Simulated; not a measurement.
# An S vacancy in spinel CdIn2S4, 55 atoms, charge +2, part 2 of 2

PAW. The steps go on from the part before.

## 4. The band

Contents of in.yaml:

```yaml
crystal:
  lattice:
    - [10.849486, 0.000000, 0.000000]
    - [0.000000, 10.849486, 0.000000]
    - [0.000000, 0.000000, 10.849486]
  atoms:
    - { symbol: Cd, position: [0.867457, 0.369191, 0.380289] }
    - { symbol: Cd, position: [0.369160, 0.867386, 0.380391] }
    - { symbol: Cd, position: [0.369090, 0.369138, 0.882036] }
    - { symbol: Cd, position: [0.128099, 0.128124, 0.122996] }
    - { symbol: Cd, position: [0.878063, 0.877989, 0.871239] }
    - { symbol: Cd, position: [0.668017, 0.668024, 0.083480] }
    - { symbol: Cd, position: [0.628038, 0.127673, 0.623740] }
    - { symbol: Cd, position: [0.127842, 0.627956, 0.623573] }
    - { symbol: In, position: [0.499951, 0.000426, 0.995520] }
    - { symbol: In, position: [0.750908, 0.244074, 0.999593] }
    - { symbol: In, position: [0.754579, 0.000603, 0.250340] }
    - { symbol: In, position: [0.000513, 0.499952, 0.995519] }
    - { symbol: In, position: [0.244150, 0.750829, 0.999613] }
    - { symbol: In, position: [0.000742, 0.000743, 0.499809] }
    - { symbol: In, position: [0.497274, 0.497143, 0.532449] }
    - { symbol: In, position: [0.249950, 0.249902, 0.500345] }
    - { symbol: In, position: [0.217842, 0.497196, 0.253203] }
    - { symbol: In, position: [0.497295, 0.217800, 0.253139] }
    - { symbol: In, position: [0.750951, 0.750851, 0.506189] }
    - { symbol: In, position: [0.250023, 0.000520, 0.749716] }
    - { symbol: In, position: [0.754564, 0.499985, 0.749640] }
    - { symbol: In, position: [0.000702, 0.754570, 0.250332] }
    - { symbol: In, position: [0.000602, 0.250086, 0.749680] }
    - { symbol: In, position: [0.500012, 0.754552, 0.749538] }
    - { symbol: S, position: [0.509604, 0.990404, 0.239917] }
    - { symbol: S, position: [0.734005, 0.240769, 0.240943] }
    - { symbol: S, position: [0.509727, 0.240901, 0.016170] }
    - { symbol: S, position: [0.740439, 0.006032, 0.009766] }
    - { symbol: S, position: [0.990445, 0.509592, 0.239905] }
    - { symbol: S, position: [0.240875, 0.733882, 0.240963] }
    - { symbol: S, position: [0.006093, 0.740465, 0.009766] }
    - { symbol: S, position: [0.240997, 0.509602, 0.016247] }
    - { symbol: S, position: [0.010774, 0.010768, 0.739400] }
    - { symbol: S, position: [0.241368, 0.241355, 0.739739] }
    - { symbol: S, position: [0.010570, 0.241813, 0.508692] }
    - { symbol: S, position: [0.241808, 0.010571, 0.508704] }
    - { symbol: S, position: [0.265332, 0.265275, 0.257843] }
    - { symbol: S, position: [0.492524, 0.264919, 0.485402] }
    - { symbol: S, position: [0.264946, 0.492466, 0.485440] }
    - { symbol: S, position: [0.510211, 0.510173, 0.759956] }
    - { symbol: S, position: [0.740423, 0.740381, 0.744202] }
    - { symbol: S, position: [0.509574, 0.734053, 0.509305] }
    - { symbol: S, position: [0.734213, 0.509476, 0.509367] }
    - { symbol: S, position: [0.762376, 0.762286, 0.263115] }
    - { symbol: S, position: [0.994581, 0.994514, 0.259128] }
    - { symbol: S, position: [0.990664, 0.759561, 0.490334] }
    - { symbol: S, position: [0.759608, 0.990561, 0.490340] }
    - { symbol: S, position: [0.759677, 0.260105, 0.759994] }
    - { symbol: S, position: [0.994377, 0.490920, 0.755630] }
    - { symbol: S, position: [0.990428, 0.259886, 0.990786] }
    - { symbol: S, position: [0.761507, 0.487976, 0.988373] }
    - { symbol: S, position: [0.260137, 0.759571, 0.760010] }
    - { symbol: S, position: [0.490837, 0.994326, 0.755585] }
    - { symbol: S, position: [0.488002, 0.761429, 0.988270] }
    - { symbol: S, position: [0.259933, 0.990381, 0.990801] }
  symmetry: { detect: false }
kpoints:
  mp_grid: { grid: [1, 1, 1], shift: [0.25, 0.25, 0.25] }
hamiltonian:
  xc: pbesol
total_charge: 2
scf:
  occupations: { method: fermi_dirac, width: 0.01 }
neb:
  images: 5
  f_tol: 0.06
  max_iterations: 90
  relax_end_points: true
  final_atoms:
    - { symbol: Cd, position: [0.867457, 0.369191, 0.380289] }
    - { symbol: Cd, position: [0.369160, 0.867386, 0.380391] }
    - { symbol: Cd, position: [0.369090, 0.369138, 0.882036] }
    - { symbol: Cd, position: [0.128099, 0.128124, 0.122996] }
    - { symbol: Cd, position: [0.878063, 0.877989, 0.871239] }
    - { symbol: Cd, position: [0.668017, 0.668024, 0.083480] }
    - { symbol: Cd, position: [0.628038, 0.127673, 0.623740] }
    - { symbol: Cd, position: [0.127842, 0.627956, 0.623573] }
    - { symbol: In, position: [0.499951, 0.000426, 0.995520] }
    - { symbol: In, position: [0.750908, 0.244074, 0.999593] }
    - { symbol: In, position: [0.754579, 0.000603, 0.250340] }
    - { symbol: In, position: [0.000513, 0.499952, 0.995519] }
    - { symbol: In, position: [0.244150, 0.750829, 0.999613] }
    - { symbol: In, position: [0.000742, 0.000743, 0.499809] }
    - { symbol: In, position: [0.497274, 0.497143, 0.532449] }
    - { symbol: In, position: [0.249950, 0.249902, 0.500345] }
    - { symbol: In, position: [0.217842, 0.497196, 0.253203] }
    - { symbol: In, position: [0.497295, 0.217800, 0.253139] }
    - { symbol: In, position: [0.750951, 0.750851, 0.506189] }
    - { symbol: In, position: [0.250023, 0.000520, 0.749716] }
    - { symbol: In, position: [0.754564, 0.499985, 0.749640] }
    - { symbol: In, position: [0.000702, 0.754570, 0.250332] }
    - { symbol: In, position: [0.000602, 0.250086, 0.749680] }
    - { symbol: In, position: [0.500012, 0.754552, 0.749538] }
    - { symbol: S, position: [0.509604, 0.990404, 0.239917] }
    - { symbol: S, position: [0.734005, 0.240769, 0.240943] }
    - { symbol: S, position: [0.509727, 0.240901, 0.016170] }
    - { symbol: S, position: [0.740439, 0.006032, 0.009766] }
    - { symbol: S, position: [0.990445, 0.509592, 0.239905] }
    - { symbol: S, position: [0.240875, 0.733882, 0.240963] }
    - { symbol: S, position: [0.006093, 0.740465, 0.009766] }
    - { symbol: S, position: [0.490730, 0.490730, 0.259270] }
    - { symbol: S, position: [0.010774, 0.010768, 0.739400] }
    - { symbol: S, position: [0.241368, 0.241355, 0.739739] }
    - { symbol: S, position: [0.010570, 0.241813, 0.508692] }
    - { symbol: S, position: [0.241808, 0.010571, 0.508704] }
    - { symbol: S, position: [0.265332, 0.265275, 0.257843] }
    - { symbol: S, position: [0.492524, 0.264919, 0.485402] }
    - { symbol: S, position: [0.264946, 0.492466, 0.485440] }
    - { symbol: S, position: [0.510211, 0.510173, 0.759956] }
    - { symbol: S, position: [0.740423, 0.740381, 0.744202] }
    - { symbol: S, position: [0.509574, 0.734053, 0.509305] }
    - { symbol: S, position: [0.734213, 0.509476, 0.509367] }
    - { symbol: S, position: [0.762376, 0.762286, 0.263115] }
    - { symbol: S, position: [0.994581, 0.994514, 0.259128] }
    - { symbol: S, position: [0.990664, 0.759561, 0.490334] }
    - { symbol: S, position: [0.759608, 0.990561, 0.490340] }
    - { symbol: S, position: [0.759677, 0.260105, 0.759994] }
    - { symbol: S, position: [0.994377, 0.490920, 0.755630] }
    - { symbol: S, position: [0.990428, 0.259886, 0.990786] }
    - { symbol: S, position: [0.761507, 0.487976, 0.988373] }
    - { symbol: S, position: [0.260137, 0.759571, 0.760010] }
    - { symbol: S, position: [0.490837, 0.994326, 0.755585] }
    - { symbol: S, position: [0.488002, 0.761429, 0.988270] }
    - { symbol: S, position: [0.259933, 0.990381, 0.990801] }
```

Run with:

```
$ dft run in.yaml --threads 8 --pin off --max-ram 118750MiB --runs-dir r --events-out ev --progress --plain --backend cuda --devices 0, --max-vram 170GiB
```

The log of this run was not kept. Its report gave:

| item | value |
| --- | --- |
| plane waves | 24885 |
| k points | 1 |
| bands | 332 |
| electrons | 552 |
| SCF iterations of the last step | 6 |
| free energy (eV) | -181359.0975 |
| E at zero smearing (eV) | -181359.0975 |
| Fermi energy (eV) | 7.696 |
| largest force (eV/Å) | 0.044 on atom 32 |

Run time: 32 s. Hardware: 1 × NVIDIA GB200 with 8 threads of Arm Neoverse-V2, shared host; peak host memory 2.8 GiB.

The converged band, image by image:

| image | path (Å) | energy (eV) | S32: x | y | z (Å) |
| --- | --- | --- | --- | --- | --- |
| 0 | 0.00 | 0.000 | 2.614 | 5.528 | 0.175 |
| 1 | 0.84 | 0.438 | 3.205 | 5.638 | 0.432 |
| 2 | 1.68 | 0.711 | 3.849 | 5.704 | 0.707 |
| 3 | 2.53 | 0.936 | 4.337 | 5.428 | 1.080 |
| 4 | 3.38 | 0.716 | 4.719 | 5.144 | 1.569 |
| 5 | 4.23 | 0.441 | 4.998 | 5.210 | 2.222 |
| 6 | 5.09 | 0.000 | 5.253 | 5.321 | 2.813 |

At the highest image the nearest atoms to S32 are In17 at 2.46 Å, Cd3 at 2.61 Å, Cd6 at 2.63 Å, S54 at 3.35 Å, S27 at 3.36 Å.

The barrier read from these images is 0.94 eV, at the single k point (¼, ¼, ¼) in a cell of 55 atoms.

## 5. HSE06 single point

Contents of in.yaml:

```yaml
crystal:
  lattice:
    - [10.849486, 0.000000, 0.000000]
    - [0.000000, 10.849486, 0.000000]
    - [0.000000, 0.000000, 10.849486]
  atoms:
    - { symbol: Cd, position: [0.871407, 0.367791, 0.374479] }
    - { symbol: Cd, position: [0.371338, 0.873813, 0.379350] }
    - { symbol: Cd, position: [0.378323, 0.376549, 0.894704] }
    - { symbol: Cd, position: [0.121119, 0.126257, 0.128954] }
    - { symbol: Cd, position: [0.881435, 0.868598, 0.870723] }
    - { symbol: Cd, position: [0.606844, 0.624767, 0.120936] }
    - { symbol: Cd, position: [0.629591, 0.131462, 0.618945] }
    - { symbol: Cd, position: [0.125864, 0.632024, 0.628943] }
    - { symbol: In, position: [0.512244, 0.000155, 0.987781] }
    - { symbol: In, position: [0.757076, 0.242141, 0.000664] }
    - { symbol: In, position: [0.747395, 0.995368, 0.250700] }
    - { symbol: In, position: [0.970428, 0.504560, 0.002414] }
    - { symbol: In, position: [0.257728, 0.773336, 0.009512] }
    - { symbol: In, position: [0.998897, 0.000011, 0.501396] }
    - { symbol: In, position: [0.497845, 0.495267, 0.529716] }
    - { symbol: In, position: [0.251572, 0.248853, 0.504835] }
    - { symbol: In, position: [0.239548, 0.500023, 0.260439] }
    - { symbol: In, position: [0.490770, 0.226178, 0.242380] }
    - { symbol: In, position: [0.750203, 0.746483, 0.497797] }
    - { symbol: In, position: [0.249545, 0.004674, 0.753054] }
    - { symbol: In, position: [0.751327, 0.499932, 0.748879] }
    - { symbol: In, position: [0.995442, 0.751208, 0.248828] }
    - { symbol: In, position: [0.002772, 0.253484, 0.750178] }
    - { symbol: In, position: [0.499607, 0.757590, 0.743007] }
    - { symbol: S, position: [0.508135, 0.995373, 0.237047] }
    - { symbol: S, position: [0.732854, 0.239998, 0.240449] }
    - { symbol: S, position: [0.517389, 0.229349, 0.007625] }
    - { symbol: S, position: [0.752313, 0.003771, 0.009632] }
    - { symbol: S, position: [0.008376, 0.506709, 0.236801] }
    - { symbol: S, position: [0.236299, 0.741833, 0.242467] }
    - { symbol: S, position: [0.019973, 0.733859, 0.008027] }
    - { symbol: S, position: [0.399762, 0.500252, 0.099503] }
    - { symbol: S, position: [0.010845, 0.012184, 0.741713] }
    - { symbol: S, position: [0.244223, 0.250234, 0.747697] }
    - { symbol: S, position: [0.011638, 0.242143, 0.510293] }
    - { symbol: S, position: [0.240503, 0.009885, 0.513318] }
    - { symbol: S, position: [0.257929, 0.258108, 0.263824] }
    - { symbol: S, position: [0.492369, 0.266006, 0.480138] }
    - { symbol: S, position: [0.263480, 0.493344, 0.491563] }
    - { symbol: S, position: [0.508407, 0.513562, 0.756898] }
    - { symbol: S, position: [0.740935, 0.739248, 0.738770] }
    - { symbol: S, position: [0.508206, 0.732050, 0.504180] }
    - { symbol: S, position: [0.736592, 0.505708, 0.507371] }
    - { symbol: S, position: [0.752599, 0.749872, 0.256182] }
    - { symbol: S, position: [0.987124, 0.990189, 0.259813] }
    - { symbol: S, position: [0.990086, 0.757822, 0.488821] }
    - { symbol: S, position: [0.758617, 0.987784, 0.489544] }
    - { symbol: S, position: [0.761672, 0.260664, 0.759389] }
    - { symbol: S, position: [0.992883, 0.494253, 0.763729] }
    - { symbol: S, position: [0.995968, 0.267847, 0.992169] }
    - { symbol: S, position: [0.743090, 0.486343, 0.991826] }
    - { symbol: S, position: [0.259754, 0.759862, 0.767580] }
    - { symbol: S, position: [0.490719, 0.995954, 0.747932] }
    - { symbol: S, position: [0.492427, 0.770717, 0.982847] }
    - { symbol: S, position: [0.263258, 0.004245, 0.992211] }
  symmetry: { detect: false }
kpoints:
  mp_grid: { grid: [1, 1, 1], shift: [0.25, 0.25, 0.25] }
hamiltonian:
  xc: hse06
total_charge: 2
scf:
  occupations: { method: fermi_dirac, width: 0.01 }
output:
  forces: true
  eigenvalues: true
  populations: true
  charged_corrections: { epsilon: 17 }
  eigenstates: { kpoints: [[0.25, 0.25, 0.25]], e_range: [-6.0, 6.0], localisation: true }
```

Run with:

```
$ dft run in.yaml --threads 8 --pin off --max-ram 118750MiB --runs-dir r --events-out ev --progress --plain --backend cuda --devices 0, --max-vram 170GiB
```

The log of this run was not kept. Its report gave:

| item | value |
| --- | --- |
| plane waves | 24885 |
| k points | 1 |
| bands | 332 |
| electrons | 552 |
| SCF iterations | 19 |
| outer exchange loops | 2 |
| free energy (eV) | -183724.5499 |
| E at zero smearing (eV) | -183724.5499 |
| Fermi energy (eV) | 7.692 |
| largest force (eV/Å) | 0.247 on atom 32 |
| monopole term (eV) | 0.443 |

It took 19 s on 1 × NVIDIA GB200 with 8 threads of Arm Neoverse-V2, shared host; peak host memory 3.9 GiB.

Spacing of the frontier levels at the single k point (¼, ¼, ¼): 2.82 eV (6.282 to 9.102 eV).

Frontier states and how far they spread:

| level (eV) | spin | filling | atoms sharing it | main element | its share | largest atom |
| --- | --- | --- | --- | --- | --- | --- |
| -0.37 | both | 2.00 | 29.3 | S | 0.90 | – |
| -0.31 | both | 2.00 | 26.9 | S | 0.90 | – |
| -0.26 | both | 2.00 | 25.1 | S | 0.90 | – |
| -0.22 | both | 2.00 | 27.4 | S | 0.90 | – |
| 0.00 | both | 2.00 | 4.6 | S | 0.90 | S32 (0.44) |
| 2.82 | both | 0.00 | 39.2 | S | 0.49 | – |
| 3.08 | both | 0.00 | 39.6 | S | 0.51 | – |
| 3.19 | both | 0.00 | 39.3 | S | 0.54 | – |

## 6. What came out

The summary covers parts 1 to 2.

```
                   level         time  top filled to lowest empty (eV)
      PBEsol, relaxation  5.4 s (GPU)                             2.12
                   HSE06   18 s (GPU)                             3.18
HSE06, at the band's top   19 s (GPU)                             2.82
```

```
                   quantity                             value
                 relaxation  6 recorded steps, 1.62 eV gained
              largest shift                      0.81 Å (Cd6)
barrier forwards, backwards                     0.94, 0.94 eV
                       jump                       S by 3.74 Å
            band iterations                                10
    top less start by HSE06                           0.93 eV
```

**Reading.** Relaxation gains 1.62 eV, with shifts up to 0.81 Å (Cd6). The PBEsol barrier is 0.94 eV forwards and 0.94 eV back, about 36 times kT at 300 K, without charge corrections. The cell's size and k points aren't converged for it. The top is a first-order saddle. On the same two geometries HSE06 gives 0.93 eV. At the same k points, PBEsol gives a spacing 1.06 eV smaller than the 3.18 eV of HSE06. In a defect cell this spacing can involve defect levels, so it need not be the gap.
